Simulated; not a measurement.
# TiCl4 in a box, Cl2 in a box: relaxing the atoms

The task, for TiCl4 in a box, Cl2 in a box: 2 runs in a chain (relaxing the atoms).

Method: DFT PBE+U+D3(BJ), scalar-relativistic, plane waves, PAW, and further levels as typed in the inputs.

### Step 1. The system as given

It takes space group P-43m (No. 215, cubic). The conventional cell has a = 13.000 Å, b = 13.000 Å, c = 13.000 Å, α = 90.00°, β = 90.00°, γ = 90.00°. Ti (site symmetry -43m) has 4 Cl at 2.17 Å as nearest neighbours. Cl (site symmetry 3m) is surrounded by 1 Ti at 2.17 Å.

Coordinates:

```xyz
5
Lattice="13.0000 0.0000 0.0000 0.0000 13.0000 0.0000 0.0000 0.0000 13.0000" Properties=species:S:1:pos:R:3 pbc="T T T"
Ti    6.5000    6.5000    6.5000
Cl    7.7529    7.7529    7.7529
Cl    7.7529    5.2471    5.2471
Cl    5.2471    7.7529    5.2471
Cl    5.2471    5.2471    7.7529
```

### Step 2. Relaxing the atoms: TiCl4 in a box, no spin

File input.yaml:

```yaml
crystal:
  lattice:
    - [13.0, 0.0, 0.0]
    - [0.0, 13.0, 0.0]
    - [0.0, 0.0, 13.0]
  atoms:
    - { symbol: Ti, position: [0.5, 0.5, 0.5] }
    - { symbol: Cl, position: [0.59637308, 0.59637308, 0.59637308] }
    - { symbol: Cl, position: [0.59637308, 0.40362692, 0.40362692] }
    - { symbol: Cl, position: [0.40362692, 0.59637308, 0.40362692] }
    - { symbol: Cl, position: [0.40362692, 0.40362692, 0.59637308] }
scf:
  occupations: { method: gaussian, width: 0.03 }
output:
  forces: true
  stress: false
  eigenvalues: true
  write_density: true
  write_potential: true
  elf: true
  volumetric_format: npy
hamiltonian:
  xc: pbe
  dispersion: d3bj
  hubbard: { sites: [{ species: Ti, l: d, u_eff: 4.0 }] }
kpoints:
  mp_grid: { grid: [1, 1, 1] }
relax:
  f_tol: 0.01
```

Started as:

```bash
> dft run input.yaml --threads 8 --pin off --max-ram 24576MiB --backend cpu --events-out ev --progress --plain --runs-dir out
```

Standard output:

```text
Warning: RAYON_NUM_THREADS=8 ignored (pool sized by the plan → 8); use --threads N
Ti: projections on atomic orbitals take those of the free atom [Ne] 3s2 3p6 3d2 4s2, of charge +0.00 (hamiltonian.pseudopotentials.projection_atoms); the dataset's partial waves leave at most 4.1e-7 of an orbital's norm unspanned inside its sphere
Cl: projections on atomic orbitals take those of the free atom [Ne] 3s2 3p5, of charge +0.00 (hamiltonian.pseudopotentials.projection_atoms); the dataset's partial waves leave at most 2.1e-7 of an orbital's norm unspanned inside its sphere
Engine: dft, x86_64-unknown-linux-gnu
Pseudopotentials: kind: paw
Pseudopotential: Ti, paw, valence charge 12, recommended cutoff 420 eV (normal), Ti.paw
Pseudopotential: Cl, paw, valence charge 7, recommended cutoff 420 eV (normal), Cl.paw
Functional definition: PBE
  parameter kappa = 0.804
  parameter beta = 0.06672455060314922
  exchange = pbe_x(kappa = kappa, mu = beta*pi^2/3)
  correlation = pbe_c(beta = beta)
Crystal: 5 atoms, lattice volume = 2197.000 Å³
Basis set: ecut = 420 eV, 42931 PW (Γ), exchange–correlation on 180×180×180 points (8 copies of the dense FFT grid, shifted against one another)
Bands: 25, of which v1, the nominal top of the filled ones, is band 20 counted from 1 (19 counted from 0)
Symmetry: 24 space group operations
Space group: P-43m (ITA 215), of the structure as read, at distance tolerance 1.3e-4 Å
k-points: 1
Non-local potential: Ti, projectors of the file, l = 0: 3, l = 1: 2, l = 2: 3, l = 3: 1
Non-local potential: Cl, projectors of the file, l = 0: 2, l = 1: 2, l = 2: 2
PAW form: soft (Blöchl's): semilocal exchange-correlation on the pseudo side does not see the compensation charge
PAW one-centre angular grid: Ti, 590 points (default); XC on 64 Gauss nodes
PAW one-centre angular grid: Cl, 110 points (default); XC on 64 Gauss nodes
Initial density: superposition of atomic densities (neutral atoms: chi_scale 0, normalization atom)
Initial wavefunctions: pseudopotential atomic-orbital guess
Functional: x = pbe(κ = 0.804, μ = 0.2195149727645171), c = pbe(β = 0.06672455060314922)
SCF iter   1: F=—  HF=-6823.993420 eV  |F-HF|=—  |Δ(HF+E_count)|=         —  Δρ=1.54e-2  dr2=7.60e0  ethr=3.10e-3  ⟨swp⟩=7.0  Hψ=131  notcnv=0
preconditioner: auto → Resta (q_TF=auto, 1.399 Å⁻¹)  ε∞=1.3  [insulator: Δε(μ)=5.715 eV  Ē_g=6.858 eV  σ=0.030 eV  W_gap=1.00  n_scr=92 (ndim 8)  ℏωp=3.9 eV  f_vac=0.875  D(μ)=0.00/eV (n_scr^D=0)  ε∞_Penn≈1.3  vacuum switching on, ρ_ref=3.4e-3 e/Å³]
SCF iter   2: F=—  HF=-6824.833832 eV  |F-HF|=—  |Δ(HF+E_count)|=   8.40e-1  Δρ=2.69e-2  dr2=3.15e1  ethr=3.10e-3  ⟨swp⟩=4.0  Hψ=77  notcnv=0  defer=1  recentre
SCF iter   3: F=—  HF=-6822.721880 eV  |F-HF|=—  |Δ(HF+E_count)|=    2.11e0  Δρ=9.22e-3  dr2=2.86e0  ethr=3.10e-3  ⟨swp⟩=4.0  Hψ=99  notcnv=0  defer=1
SCF iter   4: F=—  HF=-6822.183051 eV  |F-HF|=—  |Δ(HF+E_count)|=   5.39e-1  Δρ=1.78e-3  dr2=3.64e-2  ethr=3.10e-3  ⟨swp⟩=3.0  Hψ=53  notcnv=0  defer=1
SCF iter   5: F=—  HF=-6822.218412 eV  |F-HF|=—  |Δ(HF+E_count)|=   3.54e-2  Δρ=1.61e-3  dr2=1.09e-1  ethr=9.10e-5  ⟨swp⟩=3.0  Hψ=71  notcnv=0  defer=1
SCF iter   6: F=—  HF=-6822.204400 eV  |F-HF|=—  |Δ(HF+E_count)|=   1.40e-2  Δρ=3.34e-4  dr2=3.92e-3  ethr=9.10e-5  ⟨swp⟩=3.0  Hψ=44  notcnv=0  defer=1
SCF iter   7: F=—  HF=-6822.203796 eV  |F-HF|=—  |Δ(HF+E_count)|=   6.04e-4  Δρ=4.01e-5  dr2=4.45e-5  ethr=9.81e-6  ⟨swp⟩=2.0  Hψ=37  notcnv=0  defer=1
SCF iter   8: F=—  HF=-6822.203832 eV  |F-HF|=—  |Δ(HF+E_count)|=   3.61e-5  Δρ=2.35e-5  dr2=2.45e-5  ethr=1.11e-7  ⟨swp⟩=3.0  Hψ=46  notcnv=0  defer=1
SCF iter   9: F=—  HF=-6822.203830 eV  |F-HF|=—  |Δ(HF+E_count)|=   1.95e-6  Δρ=1.18e-5  dr2=5.34e-6  ethr=6.12e-8  ⟨swp⟩=1.0  Hψ=24  notcnv=0  defer=1
SCF iter  10: F=-6822.203829 eV  HF=-6822.203829 eV  |F-HF|=2.39e-9  |Δ(HF+E_count)|=   7.63e-7  Δρ=5.52e-7  dr2=3.13e-9  ethr=6.25e-9  ⟨swp⟩=15.0  Hψ=196  notcnv=0
SCF 1 converged in 10 iterations: F = -6822.203829 eV  dr2 = 3.13e-9
relax step   1: F+E_penalty+E_count = -6822.20382949 eV  Δ(F+E_penalty+E_count) = +0.000e0 eV  max|allowed force component| = 3.098e-1 eV/Å  Δτ_max = 0.0000 Å  (10 SCF iters, dr2 threshold 2.50e-6 eV, accepted)
Initial density: handed on by an earlier stage of this run
Initial wavefunctions: those handed on with the density
iter 1 solved again at ethr=2.66e-4 eV; its pass at ethr=3.10e-3 eV (dr2=1.07e-1 eV) is discarded
SCF iter   1: F=—  HF=-6822.249535 eV  |F-HF|=—  |Δ(HF+E_count)|=         —  Δρ=1.37e-3  dr2=1.08e-1  ethr=2.66e-4  ⟨swp⟩=1.0  Hψ=78  notcnv=0  defer=1
preconditioner: auto → Resta (q_TF=auto, 1.399 Å⁻¹)  ε∞=1.3  [insulator: Δε(μ)=3.991 eV  Ē_g=8.045 eV  σ=0.030 eV  W_gap=1.00  n_scr=92 (ndim 8)  ℏωp=4.5 eV  f_vac=0.886  D(μ)=0.00/eV (n_scr^D=0)  ε∞_Penn≈1.3  vacuum switching on, ρ_ref=4.7e-3 e/Å³]
SCF iter   2: F=—  HF=-6822.293048 eV  |F-HF|=—  |Δ(HF+E_count)|=   4.35e-2  Δρ=3.21e-3  dr2=4.67e-1  ethr=2.66e-4  ⟨swp⟩=3.0  Hψ=51  notcnv=0  defer=1  recentre
SCF iter   3: F=—  HF=-6822.234784 eV  |F-HF|=—  |Δ(HF+E_count)|=   5.83e-2  Δρ=2.36e-4  dr2=2.69e-3  ethr=2.66e-4  ⟨swp⟩=3.0  Hψ=44  notcnv=0  defer=1
SCF iter   4: F=—  HF=-6822.234333 eV  |F-HF|=—  |Δ(HF+E_count)|=   4.51e-4  Δρ=8.39e-5  dr2=2.02e-4  ethr=6.73e-6  ⟨swp⟩=3.0  Hψ=54  notcnv=0  defer=1
iter 5 did not close the SCF: its close was put off until two iterations running show no level that it waits for move by more than its bar (scf_convergence_deferred on its scf_iter line)
SCF iter   5: F=-6822.234307 eV  HF=-6822.234306 eV  |F-HF|=1.05e-6  |Δ(HF+E_count)|=   2.61e-5  Δρ=1.86e-5  dr2=3.33e-6  ethr=1.50e-8  ⟨swp⟩=14.0  Hψ=214  notcnv=0
iter 6 did not close the SCF: its close was put off until two iterations running show no level that it waits for move by more than its bar (scf_convergence_deferred on its scf_iter line)
SCF iter   6: F=-6822.234308 eV  HF=-6822.234308 eV  |F-HF|=1.53e-7  |Δ(HF+E_count)|=   1.31e-6  Δρ=6.71e-6  dr2=3.56e-7  ethr=8.32e-9  ⟨swp⟩=8.0  Hψ=174  notcnv=0
SCF iter   7: F=-6822.234308 eV  HF=-6822.234308 eV  |F-HF|=2.13e-9  |Δ(HF+E_count)|=   1.99e-7  Δρ=5.86e-7  dr2=3.24e-9  ethr=8.90e-10  ⟨swp⟩=7.0  Hψ=152  notcnv=0
SCF 2 converged in 7 iterations: F = -6822.234308 eV  dr2 = 3.24e-9
relax step   2: F+E_penalty+E_count = -6822.23430790 eV  Δ(F+E_penalty+E_count) = -3.048e-2 eV  max|allowed force component| = 2.760e-3 eV/Å  Δτ_max = 0.0287 Å  (7 SCF iters, dr2 threshold 6.00e-6 eV, accepted)
iter 1 solved again at ethr=8.08e-12 eV; its pass at ethr=3.10e-3 eV (dr2=3.23e-9 eV) is discarded
SCF iter   1: F=—  HF=-6822.234308 eV  |F-HF|=—  |Δ(HF+E_count)|=         —  Δρ=5.86e-7  dr2=3.24e-9  ethr=8.08e-12  ⟨swp⟩=1.0  Hψ=74  notcnv=0
preconditioner: auto → Resta (q_TF=auto, 1.399 Å⁻¹)  ε∞=1.3  [insulator: Δε(μ)=3.819 eV  Ē_g=7.906 eV  σ=0.030 eV  W_gap=1.00  n_scr=92 (ndim 8)  ℏωp=4.5 eV  f_vac=0.886  D(μ)=0.00/eV (n_scr^D=0)  ε∞_Penn≈1.3  vacuum switching on, ρ_ref=4.5e-3 e/Å³]
SCF iter   2: F=-6822.234308 eV  HF=-6822.234308 eV  |F-HF|=1.13e-9  |Δ(HF+E_count)|=   2.14e-9  Δρ=3.66e-7  dr2=2.80e-9  ethr=8.08e-12  ⟨swp⟩=6.0  Hψ=120  notcnv=0
SCF 3 converged in 2 iterations: F = -6822.234308 eV  dr2 = 2.80e-9
relax step   3: F+E_penalty+E_count = -6822.23430790 eV  Δ(F+E_penalty+E_count) = +1.115e-9 eV  max|allowed force component| = 2.734e-3 eV/Å  Δτ_max = 0.0000 Å  (2 SCF iters, accepted)
WARN: The input density's exchange-correlation potential varies sharply where the density is thin. Do not read a vacuum level from v_tot or v_xc, or from such a field of the output density. On a cell that repeats whose density bears no net charge and no dipole along the vacuum's axis use v_es (v_loc + v_h of the components); under efield.dipole_correction with no amplitude use v_es + v_field, which holds any external_charges[].barrier, or the levels of the report's work_function block, which leave it out; under a non-zero efield.amplitude the vacuum is tilted and has no level; on a cell that repeats and bears such a dipole with no correction it is tilted too, and efield.dipole_correction with no amplitude gives each side of its ramp a level where efield: is served; in a cell that repeats whose density bears a net charge (total_charge, or a fill off its count) it is curved and has none; of a slab under crystal.periodic whose density bears no net charge use v_es, which has a level on each side, short of where the two are joined; of another it falls or rises all the way out and has none; of a slab beside external_charges read slab_vacuum_level instead, which it has where they leave it neutral. The grid or the basis barely resolves most such structure, and the values can differ between equally converged runs; as a rule a tighter scf.convergence.dr2_threshold does not remove it. Where the density itself ripples (under the LDA too) a higher basis.ecutwfc lessens it. The files hold the spikes' plane waves up to the density's cutoff. Files: v_tot and the like, and their columns of v_z.tsv (output.write_potential); v_xc and the like, and their columns of v_comp_z.tsv (output.write_potential_components); where files of the output density stand in their place, no point of their own thin density is over the threshold below, and this is of outcome.potential() and, of a run that writes arrays (npy), the arrays of these names. Measured: with its Gaussian average of σ = 0.25 Å subtracted twice, the exchange-correlation potential is over 0.1 eV at 12 of the grid points where the equally averaged density (valence and model cores) is under 1e-3 e/Å³, and 0.127 eV at the most among them, at an averaged density of 9.7e-8 e/Å³. See output.write_potential in the manual, Limitations
SCF converged after 2 iterations
Free energy (F): -6822.234308 eV
Harris-Foulkes:  -6822.234308 eV  (|F-HF|=1.13e-9)
Internal energy: -6822.234308 eV  (E = F + TS)
E sigma→0 (E₀):  -6822.234308 eV
Fermi energy:    -5.801452 eV
--- Per-component energies (eV) ---
  E_band       = -742.582782
  E_kinetic    = 910.431147
  E_local      = -8158.803565  (includes V_loc(G=0)·N_el)
  E_nonlocal   = 117.660801
  E_hartree    = 3573.035772
  E_xc         = -523.546710
  E_vxc        = -606.427818  (∫ρ·V_xc dr)
  E_hubbard    = 3.564180  (on-site DFT+U / exact-exchange correction)
  E_vhub       = 2.409226  (the Hubbard potential's part of the band-sum identity)
  E_paw        = -3681.840701  (= ΣΔE_a)
  E_vpaw       = -153.921991  (= ΣTr[D̂ρ^β])
  E_aug_tail   = 0.000477  (compensation charges beyond the density's cutoff)
  E_ewald      = 937.490984
  E_disp       = -0.226693  (pairwise vdW)
  E_smearing   = -0.000000  (= −TS)
  E_closure    = 0.000000  (closes the sum)
  Σ components = -6822.234308   (vs F -6822.234308, Δ=0.00e0)
--- Forces (eV/Å), atoms counted from 1 ---
  atom   1  Ti     0.00000000    -0.00000000     0.00000000
  atom   2  Cl     0.00273372     0.00273372     0.00273372
  atom   3  Cl     0.00273372    -0.00273372    -0.00273372
  atom   4  Cl    -0.00273372     0.00273372    -0.00273372
  atom   5  Cl    -0.00273372    -0.00273372     0.00273372
  max |Σ_I F_I| component: 8.67e-19 eV/Å
--- Band table (eV) ---
  k-point 0: bands = ["-64.5840", "-40.7935", "-40.7935", "-40.7935", "-20.4528", "-20.1513", "-20.1513", "-20.1513", "-9.7021", "-9.2379", "-9.2379", "-9.2379", "-8.6904", "-8.6904", "-8.4970", "-8.4970", "-8.4970", "-7.7108", "-7.7108", "-7.7108", "-3.8922", "-3.8922", "-3.4301", "-3.4301", "-3.4301"]
Occupation matrices written to <dir>
--- Relaxed structure (3 steps of the walk, 3 accepted, 0 SCFs on fresh bases) ---
  F+E_penalty+E_count = -6822.23430790 eV   max|allowed force component| = 2.734e-3 eV/Å
  atoms:
    - { symbol: Ti, position: [0.5, 0.5, 0.5] }
    - { symbol: Cl, position: [0.5976482387155605, 0.5976482387155605, 0.5976482387155605] }
    - { symbol: Cl, position: [0.5976482387155605, 0.40235176128443956, 0.40235176128443956] }
    - { symbol: Cl, position: [0.40235176128443956, 0.5976482387155605, 0.40235176128443956] }
    - { symbol: Cl, position: [0.40235176128443956, 0.40235176128443956, 0.5976482387155605] }
```

It took 15 s on 8 threads of Intel Xeon at 2.50GHz (Skylake/Cascade Lake), shared host; peak memory 1.2 GiB.

The steps of the relaxation:

```
step  energy from step 1 (eV/cell)  largest force component (eV/Å)
   1                        0.0000                          0.3098
   2                       -0.0305                          0.0028
   3                       -0.0305                          0.0027
```

Step 1 is the start.

Density in a lattice plane of the grid's cell (edges 13.00 and 13.00 Å, at 0.402 of the third edge), which holds Cl.

Ten even steps from '0' (0.00 e/Å³) to '9' (1.58 e/Å³):
```
000000000000000000000000
000000000000000000000000
000000000000000000000000
000000000000000000000000
000000000000000000000000
000000000000000000000000
000000001783000000000000
000000004828100000000000
000000002894100000000000
000000000111011100000000
000000000000149820000000
000000000000182840000000
000000000000038710000000
000000000000000000000000
000000000000000000000000
000000000000000000000000
000000000000000000000000
000000000000000000000000
000000000000000000000000
000000000000000000000000
```
Columns run along the first of these edges and rows up along the second, over one cell in 24 and 20 even steps from the bottom left corner. Atoms in the plane (fractional): Cl at (0.60, 0.40), Cl at (0.40, 0.60).

ELF in the same plane.

Values, 12 rows by 12 columns:
```
0.00 0.00 0.00 0.00 0.00 0.00 0.00 0.00 0.00 0.00 0.00 0.00
0.00 0.00 0.00 0.00 0.00 0.01 0.00 0.00 0.00 0.00 0.00 0.00
0.00 0.00 0.00 0.01 0.11 0.22 0.06 0.00 0.00 0.00 0.00 0.00
0.00 0.00 0.00 0.11 0.73 0.88 0.52 0.01 0.00 0.00 0.00 0.00
0.00 0.00 0.01 0.22 0.88 0.43 0.68 0.02 0.01 0.00 0.00 0.00
0.00 0.00 0.00 0.06 0.52 0.68 0.06 0.68 0.52 0.06 0.00 0.00
0.00 0.00 0.00 0.00 0.01 0.02 0.68 0.43 0.88 0.22 0.01 0.00
0.00 0.00 0.00 0.00 0.00 0.01 0.52 0.88 0.73 0.11 0.00 0.00
0.00 0.00 0.00 0.00 0.00 0.00 0.06 0.22 0.11 0.01 0.00 0.00
0.00 0.00 0.00 0.00 0.00 0.00 0.00 0.01 0.00 0.00 0.00 0.00
0.00 0.00 0.00 0.00 0.00 0.00 0.00 0.00 0.00 0.00 0.00 0.00
0.00 0.00 0.00 0.00 0.00 0.00 0.00 0.00 0.00 0.00 0.00 0.00
```
Columns run along the first of these edges and rows up along the second, over one cell in 12 and 12 even steps from the bottom left corner. Atoms in the plane (fractional): Cl at (0.60, 0.40), Cl at (0.40, 0.60).

Both are smooth fields of the valence electrons: close to the nuclei they are not physical.

Outside the cores ELF peaks at 0.89 in the shell around Cl, 0.8 Å from Cl; 0.89 beside Cl, off the lines to its neighbours, 0.8 Å from Cl.

(Part 1 of 2 ends here.)
